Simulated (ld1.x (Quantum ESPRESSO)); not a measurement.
# A TM potential for Pb, from input to tests, part 2 of 2

Do these settings give a usable potential? It is generated, then checked for transferability, scattering, ghosts and hardness.

ld1.x (Quantum ESPRESSO) 7.5; PBE, scalar-relativistic. Step numbers count through all parts.

**3. Transferability test**

Pb.test.in

```
 &input
   title='Pb', zed=82., rel=1, dft='PBE', iswitch=2,
   config='[Xe] 4f14 5d10 6s2 6p1'
 /
 &test
   file_pseudo='Pb.UPF', nconf=8,
   configts(1)='5d10 6s2 6p1',
   configts(2)='5d10 6s2 6p2',
   configts(3)='5d10 6s2 6p0',
   configts(4)='5d10 6s1 6p0',
   configts(5)='5d10 6s0 6p0',
   configts(6)='5d10 6s2 6p1.5',
   configts(7)='5d10 6s1 6p2',
   configts(8)='5d9 6s2 6p3'
 /
```

Command:

```sh
ld1.x < Pb.test.in > Pb.test.out
```

Pb.test.out, the pseudopotential blocks:

```text
     ---------------------- Testing the pseudopotential ----------------------

     Pb
     scalar relativistic calculation

     atomic number is 82.00   valence charge is 14.00
     dft =PBE   lsd =0 sic =0 latt =0  beta=0.20 tr2=1.0E-14
     mesh =1281 r(mesh) =  98.81810 xmin = -7.00 dx = 0.01250

     n l     nl             e AE (Ry)        e PS (Ry)    De AE-PS (Ry)
     3 2     5D   1(10.00)       -2.12059       -2.12060        0.00001
     1 0     6S   1( 2.00)       -1.41319       -1.41317       -0.00001
     2 1     6P   1( 1.00)       -0.72442       -0.72441       -0.00000

     eps = 5.1E-15  iter = 10

     Etot =  -41763.341467 Ry,  -20881.670733 Ha, -568219.207784 eV
     Etotps =  -176.615407 Ry,     -88.307704 Ha,   -2402.975032 eV

     Ekin =      72.172334 Ry,      36.086167 Ha,     981.954625 eV
     Encl =    -198.472721 Ry,     -99.236361 Ha,   -2700.358937 eV
     Ehrt =      98.868837 Ry,      49.434419 Ha,    1345.179060 eV
     Ecxc =     -76.197300 Ry,     -38.098650 Ha,   -1036.717078 eV
     (Ecc =     -55.467475 Ry,     -27.733737 Ha,    -754.673438 eV)
     Epseu=     -72.986557 Ry,     -36.493279 Ha,    -993.032702 eV

     ---------------------- End of pseudopotential test ----------------------

     ---------------------- Testing the pseudopotential ----------------------

     Pb
     scalar relativistic calculation

     atomic number is 82.00   valence charge is 14.00
     dft =PBE   lsd =0 sic =0 latt =0  beta=0.20 tr2=1.0E-14
     mesh =1281 r(mesh) =  98.81810 xmin = -7.00 dx = 0.01250

     n l     nl             e AE (Ry)        e PS (Ry)    De AE-PS (Ry)
     3 2     5D   1(10.00)       -1.55649       -1.55821        0.00173
     1 0     6S   1( 2.00)       -0.88491       -0.88507        0.00016
     2 1     6P   1( 2.00)       -0.25706       -0.25712        0.00007

     eps = 3.8E-15  iter = 16

     Etot =  -41763.824751 Ry,  -20881.912375 Ha, -568225.783202 eV
     Etotps =  -177.098901 Ry,     -88.549450 Ha,   -2409.553295 eV
     dEtot_ae =      -0.483284 Ry
     dEtot_ps =      -0.483493 Ry,   Delta E=       0.000209 Ry

     Ekin =      72.246529 Ry,      36.123264 Ha,     982.964100 eV
     Encl =    -206.432146 Ry,    -103.216073 Ha,   -2808.652427 eV
     Ehrt =     106.368244 Ry,      53.184122 Ha,    1447.213687 eV
     Ecxc =     -76.574146 Ry,     -38.287073 Ha,   -1041.844338 eV
     (Ecc =     -55.467475 Ry,     -27.733737 Ha,    -754.673438 eV)
     Epseu=     -72.707381 Ry,     -36.353691 Ha,    -989.234318 eV

     ---------------------- End of pseudopotential test ----------------------

     ---------------------- Testing the pseudopotential ----------------------

     Pb
     scalar relativistic calculation

     atomic number is 82.00   valence charge is 14.00
     dft =PBE   lsd =0 sic =0 latt =0  beta=0.20 tr2=1.0E-14
     mesh =1281 r(mesh) =  98.81810 xmin = -7.00 dx = 0.01250

     n l     nl             e AE (Ry)        e PS (Ry)    De AE-PS (Ry)
     3 2     5D   1(10.00)       -2.78165       -2.78191        0.00026
     1 0     6S   1( 2.00)       -2.01698       -2.01808        0.00109
     2 1     6P   1( 0.00)       -1.26226       -1.26349        0.00123

     eps = 5.0E-15  iter =  7

     Etot =  -41762.353306 Ry,  -20881.176653 Ha, -568205.763176 eV
     Etotps =  -175.626346 Ry,     -87.813173 Ha,   -2389.518175 eV
     dEtot_ae =       0.988160 Ry
     dEtot_ps =       0.989061 Ry,   Delta E=      -0.000900 Ry

     Ekin =      72.101787 Ry,      36.050893 Ha,     980.994784 eV
     Encl =    -189.112915 Ry,     -94.556458 Ha,   -2573.012287 eV
     Ehrt =      90.635411 Ry,      45.317706 Ha,    1233.157589 eV
     Ecxc =     -75.751546 Ry,     -37.875773 Ha,   -1030.652284 eV
     (Ecc =     -55.467475 Ry,     -27.733737 Ha,    -754.673438 eV)
     Epseu=     -73.499084 Ry,     -36.749542 Ha,   -1000.005976 eV

     ---------------------- End of pseudopotential test ----------------------

     ---------------------- Testing the pseudopotential ----------------------

     Pb
     scalar relativistic calculation

     atomic number is 82.00   valence charge is 14.00
     dft =PBE   lsd =0 sic =0 latt =0  beta=0.20 tr2=1.0E-14
     mesh =1281 r(mesh) =  98.81810 xmin = -7.00 dx = 0.01250

     n l     nl             e AE (Ry)        e PS (Ry)    De AE-PS (Ry)
     3 2     5D   1(10.00)       -3.63340       -3.64144        0.00804  !
     1 0     6S   1( 1.00)       -2.75538       -2.75931        0.00393
     2 1     6P   1( 0.00)       -1.91770       -1.92245        0.00474

     eps = 2.3E-15  iter =  7

     Etot =  -41759.971226 Ry,  -20879.985613 Ha, -568173.353323 eV
     Etotps =  -173.240740 Ry,     -86.620370 Ha,   -2357.060346 eV
     dEtot_ae =       3.370241 Ry
     dEtot_ps =       3.374667 Ry,   Delta E=      -0.004426 Ry

     Ekin =      72.434970 Ry,      36.217485 Ha,     985.527973 eV
     Encl =    -177.227404 Ry,     -88.613702 Ha,   -2411.301672 eV
     Ehrt =      80.721977 Ry,      40.360989 Ha,    1098.278448 eV
     Ecxc =     -75.012867 Ry,     -37.506434 Ha,   -1020.602053 eV
     (Ecc =     -55.467475 Ry,     -27.733737 Ha,    -754.673438 eV)
     Epseu=     -74.157416 Ry,     -37.078708 Ha,   -1008.963043 eV

     ---------------------- End of pseudopotential test ----------------------

     ---------------------- Testing the pseudopotential ----------------------

     Pb
     scalar relativistic calculation

     atomic number is 82.00   valence charge is 14.00
     dft =PBE   lsd =0 sic =0 latt =0  beta=0.20 tr2=1.0E-14
     mesh =1281 r(mesh) =  98.81810 xmin = -7.00 dx = 0.01250

     n l     nl             e AE (Ry)        e PS (Ry)    De AE-PS (Ry)
     3 2     5D   1(10.00)       -4.53253       -4.54484        0.01231  !
     1 0     6S   1( 0.00)       -3.52955       -3.53363        0.00408
     2 1     6P   1( 0.00)       -2.61115       -2.62184        0.01069  !

     eps = 4.6E-15  iter =  8

     Etot =  -41756.832614 Ry,  -20878.416307 Ha, -568130.650328 eV
     Etotps =  -170.096631 Ry,     -85.048316 Ha,   -2314.282564 eV
     dEtot_ae =       6.508853 Ry
     dEtot_ps =       6.518776 Ry,   Delta E=      -0.009923 Ry

     Ekin =      72.587598 Ry,      36.293799 Ha,     987.604586 eV
     Encl =    -164.859063 Ry,     -82.429531 Ha,   -2243.021813 eV
     Ehrt =      71.104360 Ry,      35.552180 Ha,     967.424107 eV
     Ecxc =     -74.260826 Ry,     -37.130413 Ha,   -1010.370011 eV
     (Ecc =     -55.467475 Ry,     -27.733737 Ha,    -754.673438 eV)
     Epseu=     -74.668701 Ry,     -37.334350 Ha,   -1015.919432 eV

     ---------------------- End of pseudopotential test ----------------------

     ---------------------- Testing the pseudopotential ----------------------

     Pb
     scalar relativistic calculation

     atomic number is 82.00   valence charge is 14.00
     dft =PBE   lsd =0 sic =0 latt =0  beta=0.20 tr2=1.0E-14
     mesh =1281 r(mesh) =  98.81810 xmin = -7.00 dx = 0.01250

     n l     nl             e AE (Ry)        e PS (Ry)    De AE-PS (Ry)
     3 2     5D   1(10.00)       -1.82380       -1.82462        0.00082
     1 0     6S   1( 2.00)       -1.13725       -1.13725        0.00001
     2 1     6P   1( 1.50)       -0.47991       -0.47988       -0.00003

     eps = 7.2E-15  iter = 11

     Etot =  -41763.641607 Ry,  -20881.820804 Ha, -568223.291409 eV
     Etotps =  -176.915676 Ry,     -88.457838 Ha,   -2407.060398 eV
     dEtot_ae =      -0.300141 Ry
     dEtot_ps =      -0.300269 Ry,   Delta E=       0.000128 Ry

     Ekin =      72.210738 Ry,      36.105369 Ha,     982.477145 eV
     Encl =    -202.663693 Ry,    -101.331846 Ha,   -2757.380011 eV
     Ehrt =     102.751884 Ry,      51.375942 Ha,    1398.010596 eV
     Ecxc =     -76.396723 Ry,     -38.198361 Ha,   -1039.430366 eV
     (Ecc =     -55.467475 Ry,     -27.733737 Ha,    -754.673438 eV)
     Epseu=     -72.817882 Ry,     -36.408941 Ha,    -990.737762 eV

     ---------------------- End of pseudopotential test ----------------------

     ---------------------- Testing the pseudopotential ----------------------

     Pb
     scalar relativistic calculation

     atomic number is 82.00   valence charge is 14.00
     dft =PBE   lsd =0 sic =0 latt =0  beta=0.20 tr2=1.0E-14
     mesh =1281 r(mesh) =  98.81810 xmin = -7.00 dx = 0.01250

     n l     nl             e AE (Ry)        e PS (Ry)    De AE-PS (Ry)
     3 2     5D   1(10.00)       -2.24735       -2.25294        0.00559  !
     1 0     6S   1( 1.00)       -1.49779       -1.49886        0.00107
     2 1     6P   1( 2.00)       -0.78619       -0.78591       -0.00028

     eps = 3.2E-15  iter = 10

     Etot =  -41762.641217 Ry,  -20881.320608 Ha, -568209.680404 eV
     Etotps =  -175.914271 Ry,     -87.957135 Ha,   -2393.435587 eV
     dEtot_ae =       0.700250 Ry
     dEtot_ps =       0.701136 Ry,   Delta E=      -0.000887 Ry

     Ekin =      72.645466 Ry,      36.322733 Ha,     988.391921 eV
     Encl =    -196.773780 Ry,     -98.386890 Ha,   -2677.243661 eV
     Ehrt =      97.273608 Ry,      48.636804 Ha,    1323.474854 eV
     Ecxc =     -75.967711 Ry,     -37.983855 Ha,   -1033.593362 eV
     (Ecc =     -55.467475 Ry,     -27.733737 Ha,    -754.673438 eV)
     Epseu=     -73.091854 Ry,     -36.545927 Ha,    -994.465339 eV

     ---------------------- End of pseudopotential test ----------------------

     ---------------------- Testing the pseudopotential ----------------------

     Pb
     scalar relativistic calculation

     atomic number is 82.00   valence charge is 14.00
     dft =PBE   lsd =0 sic =0 latt =0  beta=0.20 tr2=1.0E-14
     mesh =1281 r(mesh) =  98.81810 xmin = -7.00 dx = 0.01250

     n l     nl             e AE (Ry)        e PS (Ry)    De AE-PS (Ry)
     3 2     5D   1( 9.00)       -1.87524       -1.90972        0.03448  !
     1 0     6S   1( 2.00)       -1.03271       -1.03599        0.00327
     2 1     6P   1( 3.00)       -0.33386       -0.33241       -0.00144

     eps = 4.1E-15  iter = 15

     Etot =  -41762.404379 Ry,  -20881.202189 Ha, -568206.458058 eV
     Etotps =  -175.659091 Ry,     -87.829546 Ha,   -2389.963693 eV
     dEtot_ae =       0.937088 Ry
     dEtot_ps =       0.956316 Ry,   Delta E=      -0.019228 Ry

     Ekin =      68.634062 Ry,      34.317031 Ha,     933.813981 eV
     Encl =    -203.214807 Ry,    -101.607404 Ha,   -2764.878308 eV
     Ehrt =     102.467021 Ry,      51.233511 Ha,    1394.134849 eV
     Ecxc =     -75.789723 Ry,     -37.894861 Ha,   -1031.171712 eV
     (Ecc =     -55.467475 Ry,     -27.733737 Ha,    -754.673438 eV)
     Epseu=     -67.755644 Ry,     -33.877822 Ha,    -921.862503 eV

     ---------------------- End of pseudopotential test ----------------------
```

Energies count from the reference configuration 5d10 6s2 6p1; the error is all-electron less pseudo.

| valence configuration | charge | ΔE all-electron (eV) | error AE − PS (meV) |
| --- | --- | --- | --- |
| 5d10 6s2 6p2 | 0 | -6.575 | +2.8 |
| 5d10 6s2 6p0 | +2 | 13.445 | -12 |
| 5d10 6s1 6p0 | +3 | 45.854 | -60 |
| 5d10 6s0 6p0 | +4 | 88.557 | -135 |
| 5d10 6s2 6p1.5 | +0.5 | -4.084 | +1.7 |
| 5d10 6s1 6p2 | +1 | 9.527 | -12 |
| 5d9 6s2 6p3 | 0 | 12.750 | -262 |

**4. Scattering by logarithmic derivatives**

Taken from the files of the generation run. The phase is arctan(r·u′/u) with u = r·R, unwrapped, with energies in Ry. A pole is an energy at which the radial function vanishes at the test radius. The pseudo phase is shifted by a multiple of π to meet the all-electron one at the reference energy. Levels narrower than the energy grid can be missing from the poles. The last column is the largest difference on the grid between −1 and +1 Ry.

```tsv
channel	radius (bohr)	reference (Ry)	poles AE	poles PS	window around the reference with phases within 0.05 rad (Ry)	largest difference near zero (rad)
s	2.14	-1.41	1.98	2.89	below 2.8	0.031
p	2.14	-0.72	4.56	2.44	below 0.1	0.098
d	2.14	-2.12	-1.61	-1.57	below 0.1	0.089
```

Phases (rad) along the scan:

| E (Ry) | p AE | p PS | d AE | d PS |
| --- | --- | --- | --- | --- |
| -4.00 | 1.301 | 1.282 | 1.258 | 1.270 |
| -3.52 | 1.273 | 1.257 | 1.196 | 1.213 |
| -3.04 | 1.239 | 1.224 | 1.058 | 1.083 |
| -2.56 | 1.193 | 1.180 | 0.435 | 0.484 |
| -2.08 | 1.130 | 1.119 | -1.250 | -1.250 |
| -1.60 | 1.034 | 1.027 | -1.573 | -1.563 |
| -1.12 | 0.877 | 0.874 | -1.681 | -1.662 |
| -0.64 | 0.590 | 0.590 | -1.746 | -1.718 |
| -0.16 | 0.065 | 0.041 | -1.801 | -1.760 |
| 0.32 | -0.566 | -0.643 | -1.856 | -1.797 |
| 0.80 | -0.973 | -1.070 | -1.923 | -1.835 |
| 1.28 | -1.189 | -1.295 | -2.014 | -1.877 |
| 1.76 | -1.313 | -1.432 | -2.154 | -1.928 |
| 2.24 | -1.393 | -1.533 | -2.398 | -1.993 |
| 2.72 | -1.448 | -1.626 | -2.856 | -2.083 |
| 3.20 | -1.490 | -1.738 | -3.509 | -2.215 |
| 3.68 | -1.523 | -1.929 | -3.992 | -2.422 |
| 4.16 | -1.551 | -2.460 | -4.249 | -2.757 |
| 4.64 | -1.575 | -3.718 | -4.392 | -3.232 |

**5. Cutoff and ghost test in a Bessel basis**

This step uses the generator's waves and projectors in a separate script. Basis: spherical Bessel functions vanishing at 20 bohr, q² up to the cutoff; potential fixed at the reference.

All-electron valence levels (Ry): 6s -1.4132, 5d -2.1206, 6p -0.7244. The lowest levels of each channel (Ry) by cutoff; the last column sums, over occupied levels, occupation times the distance from the level at 400 Ry. A positive value at high cutoff is not a bound level.

| cutoff (Ry) | s #1 | s #2 | d #1 | p #1 | f #1 | Σ f·Δε (mRy) |
| --- | --- | --- | --- | --- | --- | --- |
| 8 | -3.2733 | -1.2416 | -0.4394 | -0.7015 | -0.0632 | 17178.1 |
| 15 | -4.8850 | -1.2575 | -0.8897 | -0.7058 | -0.0632 | 12639.1 |
| 21 | -4.9519 | -1.3180 | -1.5784 | -0.7154 | -0.0632 | 5620.9 |
| 35 | -5.7057 | -1.4035 | -2.0653 | -0.7236 | -0.0632 | 573.4 |
| 45 | -5.8205 | -1.4081 | -2.1138 | -0.7240 | -0.0632 | 78.7 |
| 60 | -5.8462 | -1.4089 | -2.1204 | -0.7242 | -0.0632 | 10.8 |
| 80 | -5.8584 | -1.4093 | -2.1205 | -0.7244 | -0.0632 | 9.1 |
| 110 | -5.9259 | -1.4120 | -2.1206 | -0.7244 | -0.0632 | 2.5 |
| 140 | -5.9349 | -1.4124 | -2.1206 | -0.7244 | -0.0632 | 1.6 |
| 160 | -5.9432 | -1.4129 | -2.1206 | -0.7244 | -0.0632 | 0.6 |
| 200 | -5.9448 | -1.4130 | -2.1206 | -0.7244 | -0.0632 | 0.3 |
| 400 | -5.9467 | -1.4132 | -2.1206 | -0.7244 | -0.0632 | 0.0 |

The sum stays within 10 mRy from 80 Ry and within 1 mRy from 160 Ry. The sum leaves out empty levels, which can need more. Ghost test: ghost state, bound below the all-electron valence or empty levels of the same l: s at -80.9 eV.

**6. Summary of results**

This closing draws on all 2 parts.

| quantity | value |
| --- | --- |
| cutoffs for 10 and 1 mRy, occupied levels | 80 Ry and 160 Ry |
| bound ghosts | s at -80.91 eV |
| largest test error (AE − PS) | -262 meV, for 5d9 6s2 6p3 |
| largest phase difference near zero energy, channels read | 0.098 rad |

What this shows: It has a bound ghost (s), a state that the atom doesn't have, and that rules the file out. The worst unpolarised test, 5d9 6s2 6p3, is off by 262 meV on 12.7 eV; by total energies transferability rates as poor. It counts as hard, with 80 Ry needed at the looser tolerance. The slowest occupied level is 6s: taken alone it needs 140 Ry to come within 1 mRy, against 55 Ry for 5d. Near zero energy the largest phase difference among the channels read is 0.10 rad, in the p channel.

Timing: the run behind this took 1.4 s on one thread of Arm Neoverse V2. The machine was shared with other jobs, which can slow a run.
